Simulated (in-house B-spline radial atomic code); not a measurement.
# Hs⁶⁹⁺: excited configurations

Aim: the energies of several excited configurations of Hs⁶⁹⁺ above a reference configuration, each from its own self-consistent run.

The numbers are computed with in-house B-spline radial atomic code version 1 (Dirac-Hartree-Fock, average of configuration, Fermi nucleus, basis-set limit), except any that are marked as measured or tabulated.

## (1) The system

| Item | Value |
| --- | --- |
| element | hassium (Z = 108) |
| charge | +69 |
| electrons | 39 |
| configuration | [Kr] 4d3 |
| Hamiltonian | Dirac-Coulomb |
| nucleus | Fermi, rms radius 5.967 fm |

The outer shells:

[Kr] 4d3
```
[Kr] core
4d [↑ ][↑ ][↑ ][  ][  ]
```

The boxes draw the filling by Hund's rule, which heavy ions in jj coupling don't follow; these runs average over all states of the configuration.

Settings, as recorded:

```ini
Z = 108
electrons = 39.0
configuration = [Kr] 4d3
hamiltonian = dirac
method = hf
spin_polarised = False
nucleus = fermi
rms_radius = 5.966643181944908
mass_number = 269
atomic_mass = 269.133649
speed_of_light = 137.035999084
```

From the earlier run of the reference: total energy -38627.805153 hartree. Levels, eight at most:

| orbital | occupation | energy (eV) | <r> (bohr) |
| --- | --- | --- | --- |
| 3p3/2 | 4 | -10940.3 | 0.1255 |
| 3d3/2 | 4 | -10241.3 | 0.1073 |
| 3d5/2 | 6 | -9846.00 | 0.1132 |
| 4s1/2 | 2 | -6404.49 | 0.2279 |
| 4p1/2 | 2 | -6177.20 | 0.2224 |
| 4p3/2 | 4 | -5431.15 | 0.2533 |
| 4d3/2 | 1.2 | -5125.36 | 0.2401 |
| 4d5/2 | 1.8 | -4989.23 | 0.2480 |

## (2) Run with [Ar] 3d9 4s2 4p6 4d3 5g1

Settings: those of step 1 with these lines changed.

```diff
@@ -2,3 +2,3 @@
 electrons = 39.0
-configuration = [Kr] 4d3
+configuration = [Ar] 3d9 4s2 4p6 4d3 5g1
 hamiltonian = dirac
```

From the run's result record (rounded, not every field):

```text
{
  "status": "converged",
  "iterations": 8,
  "energy [hartree]": {"total": -38361.1199991, "kinetic": 54169.8306357, "nuclear": -98263.651222, "coulomb": 6164.53514437, "exact_exchange": -431.83455724},
  "breit [hartree]": {"gaunt": 72.61715, "retardation": -7.19672, "frequency_dependence": -2.170539},
  "qed [hartree]": {"self_energy": 71.4928, "uehling": -23.73258, "wichmann_kroll": 1.466128},
  "recoil [hartree]": 0.04268376,
  "total_with_corrections [hartree]": -38248.6010709,
  "orbitals [hartree, bohr; first row names the columns]": [
    ["name", "occ", "eps", "<r>"],
    ["1s1/2", 2.0, -6580.4767, 0.010518],
    ["2s1/2", 2.0, -1455.2988, 0.043124],
    ["2p1/2", 2.0, -1417.3786, 0.03388],
    ["2p3/2", 4.0, -1091.8582, 0.046456],
    ["3s1/2", 2.0, -504.4523, 0.11218],
    ["3p1/2", 2.0, -487.3339, 0.10406],
    ["3p3/2", 4.0, -405.80916, 0.12505],
    ["3d3/2", 3.6, -380.92732, 0.10678],
    ["3d5/2", 5.4, -366.24484, 0.11259],
    ["4s1/2", 2.0, -237.2156, 0.22671],
    ["4p1/2", 2.0, -228.95264, 0.22111],
    ["4p3/2", 4.0, -201.16504, 0.2518],
    ["4d3/2", 1.2, -190.10519, 0.23835],
    ["4d5/2", 1.8, -185.01373, 0.24625],
    ["5g7/2", 0.44444, -100.83277, 0.37198],
    ["5g9/2", 0.55556, -100.5241, 0.37413]
  ],
  "sum_r [bohr^k]": {"-1": 910.4563, "1": 5.291253, "2": 1.145361},
  "energy_minus_base [hartree]": 266.685154,
  "energy_minus_base_with_corrections [hartree]": 266.148027
}
```

Wall time 0.7 s (1 thread, shared host).

energy_minus_base is the energy less that of the reference run.

## (3) [Kr] 4d2 6f1

Settings: those of step 2 with these lines changed.

```diff
@@ -2,3 +2,3 @@
 electrons = 39.0
-configuration = [Ar] 3d9 4s2 4p6 4d3 5g1
+configuration = [Kr] 4d2 6f1
 hamiltonian = dirac
```

Main fields:

```text
{
  "status": "converged",
  "iterations": 8,
  "energy [hartree]": {"total": -38514.8493245, "kinetic": 54320.5431928, "nuclear": -98634.4187419, "coulomb": 6241.1773823, "exact_exchange": -442.151157667},
  "breit [hartree]": {"gaunt": 73.06911, "retardation": -7.245618, "frequency_dependence": -2.171706},
  "qed [hartree]": {"self_energy": 71.46897, "uehling": -23.723, "wichmann_kroll": 1.46554},
  "recoil [hartree]": 0.0425838,
  "total_with_corrections [hartree]": -38401.9434401,
  "orbitals [hartree, bohr; first row names the columns]": [
    ["name", "occ", "eps", "<r>"],
    ["1s1/2", 2.0, -6576.9394, 0.010518],
    ["2s1/2", 2.0, -1451.8805, 0.043135],
    ["2p1/2", 2.0, -1413.9065, 0.033889],
    ["2p3/2", 4.0, -1088.5215, 0.046481],
    ["3s1/2", 2.0, -502.66139, 0.11242],
    ["3p1/2", 2.0, -485.43492, 0.10432],
    ["3p3/2", 4.0, -404.36708, 0.12541],
    ["3d3/2", 4.0, -378.77287, 0.10721],
    ["3d5/2", 6.0, -364.20962, 0.11308],
    ["4s1/2", 2.0, -237.04231, 0.22738],
    ["4p1/2", 2.0, -228.67727, 0.22187],
    ["4p3/2", 4.0, -201.10397, 0.25259],
    ["4d3/2", 0.8, -190.05437, 0.23925],
    ["4d5/2", 1.2, -185.01478, 0.24712],
    ["6f5/2", 0.42857, -72.606188, 0.63632],
    ["6f7/2", 0.57143, -72.171707, 0.64098]
  ],
  "sum_r [bohr^k]": {"-1": 913.8891, "1": 5.439245, "2": 1.408681},
  "energy_minus_base [hartree]": 112.955829,
  "energy_minus_base_with_corrections [hartree]": 112.805658
}
```

It took 0.79 s on 1 thread, shared host.

Radial density 4πr²n(r) and radial functions P(r) = rR(r):

```csv
r (bohr),4πr²n,4d5/2,6f7/2
0.00112,65.57,0.0001,0.0000
0.00167,96.24,0.0004,0.0000
0.00249,132.7,0.0011,0.0000
0.00372,167.8,0.0034,0.0000
0.00555,187.8,0.0102,0.0001
0.00829,181.8,0.0297,0.0004
0.0124,162.0,0.0826,0.0018
0.0184,169.5,0.2097,0.0073
0.0275,208.7,0.4874,0.0279
0.0411,198.8,0.9608,0.0963
0.0612,165.7,1.4444,0.2794
0.0914,199.9,1.2863,0.6347
0.136,128.9,-0.1868,0.9242
0.203,70.15,-2.0401,0.3661
0.303,37.86,-1.9554,-0.9704
0.453,2.338,-0.5704,-0.2324
0.676,2.469,-0.0371,1.5654
1.01,0.3437,-0.0003,0.5935
1.50,0.0005036,0.0000,0.0230
2.24,2.765e-10,0.0000,0.0000
```

Clear maxima of the radial density (full grid of the record): 0.0068, 0.034, 0.091, 0.68 bohr.

## (4) Run with [Ar] 3d9 4s2 4p6 4d3 7s1

Settings: those of step 3 with these lines changed.

```diff
@@ -2,3 +2,3 @@
 electrons = 39.0
-configuration = [Kr] 4d2 6f1
+configuration = [Ar] 3d9 4s2 4p6 4d3 7s1
 hamiltonian = dirac
```

Main fields:

```text
{
  "status": "converged",
  "iterations": 8,
  "energy [hartree]": {"total": -38323.1274533, "kinetic": 54147.4585658, "nuclear": -98152.7539254, "coulomb": 6113.80296372, "exact_exchange": -431.63505732},
  "breit [hartree]": {"gaunt": 72.66962, "retardation": -7.203923, "frequency_dependence": -2.170096},
  "qed [hartree]": {"self_energy": 71.54678, "uehling": -23.75159, "wichmann_kroll": 1.467196},
  "recoil [hartree]": 0.0425786,
  "total_with_corrections [hartree]": -38210.5268915,
  "orbitals [hartree, bohr; first row names the columns]": [
    ["name", "occ", "eps", "<r>"],
    ["1s1/2", 2.0, -6581.6669, 0.010518],
    ["2s1/2", 2.0, -1456.5954, 0.043125],
    ["2p1/2", 2.0, -1418.6422, 0.033881],
    ["2p3/2", 4.0, -1093.152, 0.046458],
    ["3s1/2", 2.0, -505.84404, 0.11218],
    ["3p1/2", 2.0, -488.70569, 0.10407],
    ["3p3/2", 4.0, -407.19694, 0.12506],
    ["3d3/2", 3.6, -382.2992, 0.10679],
    ["3d5/2", 5.4, -367.62192, 0.1126],
    ["4s1/2", 2.0, -238.56644, 0.22655],
    ["4p1/2", 2.0, -230.29342, 0.22096],
    ["4p3/2", 4.0, -202.45318, 0.25154],
    ["4d3/2", 1.2, -191.40368, 0.23808],
    ["4d5/2", 1.8, -186.29925, 0.24594],
    ["7s1/2", 1.0, -62.664369, 0.83859]
  ],
  "sum_r [bohr^k]": {"-1": 909.43, "1": 5.75424, "2": 1.775818},
  "energy_minus_base [hartree]": 304.6777,
  "energy_minus_base_with_corrections [hartree]": 304.222207
}
```

It took 0.57 s on 1 thread, shared host.

## (5) Run with [Ar] 3d10 4s2 4p5 4d3 8s1

Settings: those of step 4 with these lines changed.

```diff
@@ -2,3 +2,3 @@
 electrons = 39.0
-configuration = [Ar] 3d9 4s2 4p6 4d3 7s1
+configuration = [Ar] 3d10 4s2 4p5 4d3 8s1
 hamiltonian = dirac
```

Main fields:

```text
{
  "status": "converged",
  "iterations": 8,
  "energy [hartree]": {"total": -38465.6217084, "kinetic": 54242.2921775, "nuclear": -98474.6139408, "coulomb": 6205.1317402, "exact_exchange": -438.431685335},
  "breit [hartree]": {"gaunt": 72.87379, "retardation": -7.22097, "frequency_dependence": -2.153127},
  "qed [hartree]": {"self_energy": 71.43752, "uehling": -23.72233, "wichmann_kroll": 1.465206},
  "recoil [hartree]": 0.04258382,
  "total_with_corrections [hartree]": -38352.8990335,
  "orbitals [hartree, bohr; first row names the columns]": [
    ["name", "occ", "eps", "<r>"],
    ["1s1/2", 2.0, -6578.2794, 0.010518],
    ["2s1/2", 2.0, -1452.8201, 0.043133],
    ["2p1/2", 2.0, -1414.8813, 0.033888],
    ["2p3/2", 4.0, -1089.425, 0.046482],
    ["3s1/2", 2.0, -503.49585, 0.11242],
    ["3p1/2", 2.0, -486.24144, 0.10439],
    ["3p3/2", 4.0, -405.16805, 0.12554],
    ["3d3/2", 4.0, -379.63211, 0.1072],
    ["3d5/2", 6.0, -365.0684, 0.11306],
    ["4s1/2", 2.0, -237.59089, 0.22727],
    ["4p1/2", 1.6667, -229.49609, 0.22169],
    ["4p3/2", 3.3333, -201.91844, 0.25229],
    ["4d3/2", 1.2, -190.67007, 0.23915],
    ["4d5/2", 1.8, -185.62679, 0.24698],
    ["8s1/2", 1.0, -46.505652, 1.1293]
  ],
  "sum_r [bohr^k]": {"-1": 912.4095, "1": 5.929857, "2": 2.36742},
  "energy_minus_base [hartree]": 162.183445,
  "energy_minus_base_with_corrections [hartree]": 161.850065
}
```

Wall time 1.1 s (1 thread, shared host).

## (6) Configuration [Kr] 4d2 7p1

Settings: those of step 5 with these lines changed.

```diff
@@ -2,3 +2,3 @@
 electrons = 39.0
-configuration = [Ar] 3d10 4s2 4p5 4d3 8s1
+configuration = [Kr] 4d2 7p1
 hamiltonian = dirac
```

Main fields:

```text
{
  "status": "converged",
  "iterations": 8,
  "energy [hartree]": {"total": -38501.191871, "kinetic": 54313.3864151, "nuclear": -98594.565135, "coulomb": 6222.03109743, "exact_exchange": -442.044248578},
  "breit [hartree]": {"gaunt": 73.10902, "retardation": -7.250077, "frequency_dependence": -2.174984},
  "qed [hartree]": {"self_energy": 71.48078, "uehling": -23.72507, "wichmann_kroll": 1.4657},
  "recoil [hartree]": 0.04255329,
  "total_with_corrections [hartree]": -38388.2439484,
  "orbitals [hartree, bohr; first row names the columns]": [
    ["name", "occ", "eps", "<r>"],
    ["1s1/2", 2.0, -6577.3466, 0.010518],
    ["2s1/2", 2.0, -1452.3829, 0.043137],
    ["2p1/2", 2.0, -1414.3916, 0.03389],
    ["2p3/2", 4.0, -1089.033, 0.046483],
    ["3s1/2", 2.0, -503.19958, 0.11242],
    ["3p1/2", 2.0, -485.97476, 0.10431],
    ["3p3/2", 4.0, -404.89797, 0.1254],
    ["3d3/2", 4.0, -379.30699, 0.10721],
    ["3d5/2", 6.0, -364.74317, 0.11307],
    ["4s1/2", 2.0, -237.51068, 0.22732],
    ["4p1/2", 2.0, -229.14969, 0.22179],
    ["4p3/2", 4.0, -201.55445, 0.25249],
    ["4d3/2", 0.8, -190.50942, 0.23915],
    ["4d5/2", 1.2, -185.46507, 0.24701],
    ["7p1/2", 0.33333, -61.304161, 0.84336],
    ["7p3/2", 0.66667, -57.396899, 0.90175]
  ],
  "sum_r [bohr^k]": {"-1": 913.5201, "1": 5.681531, "2": 1.815906},
  "energy_minus_base [hartree]": 126.613282,
  "energy_minus_base_with_corrections [hartree]": 126.50515
}
```

It took 0.59 s on 1 thread, shared host.

## (7) Energies above the reference

| net move | configuration | energy above the reference (eV) | with Breit, QED, recoil (eV) | largest <r> (bohr) |
| --- | --- | --- | --- | --- |
| 4d → 6f | [Kr] 4d2 6f1 | 3073.68 | 3069.60 | 0.641 |
| 4d → 7p | [Kr] 4d2 7p1 | 3445.32 | 3442.38 | 0.902 |
| 4p → 8s | [Ar] 3d10 4s2 4p5 4d3 8s1 | 4413.24 | 4404.16 | 1.13 |
| 3d → 5g | [Ar] 3d9 4s2 4p6 4d3 5g1 | 7256.87 | 7242.26 | 0.374 |
| 3d → 7s | [Ar] 3d9 4s2 4p6 4d3 7s1 | 8290.70 | 8278.31 | 0.839 |

Quantum defects of the promoted electron, δ = n − ζ/√(−2ε) with ζ = 70 and ε its orbital energy in hartree:

| promotion | δ |
| --- | --- |
| 4d → 6f | 0.181 |
| 4d → 7p | 0.539 |
| 4p → 8s | 0.742 |
| 3d → 5g | 0.067 |
| 3d → 7s | 0.747 |

**Reading.** At the bottom stands 4d → 6f (3073.68 eV), at the top 3d → 7s (8290.70 eV). Koopmans' estimate of the ionisation threshold is 4989.23 eV; 2 configurations exceed it by over 2 % and could autoionise. Of those tabulated, the defect is largest for 7s (0.75) and least for 5g (0.07); at this charge much of the defect is relativistic. Two partly filled shells share a symmetry and can mix in the average, which may lower the energy, for: 3d → 5g; 3d → 7s. These are averages over configurations, without correlation, not spectroscopic levels.
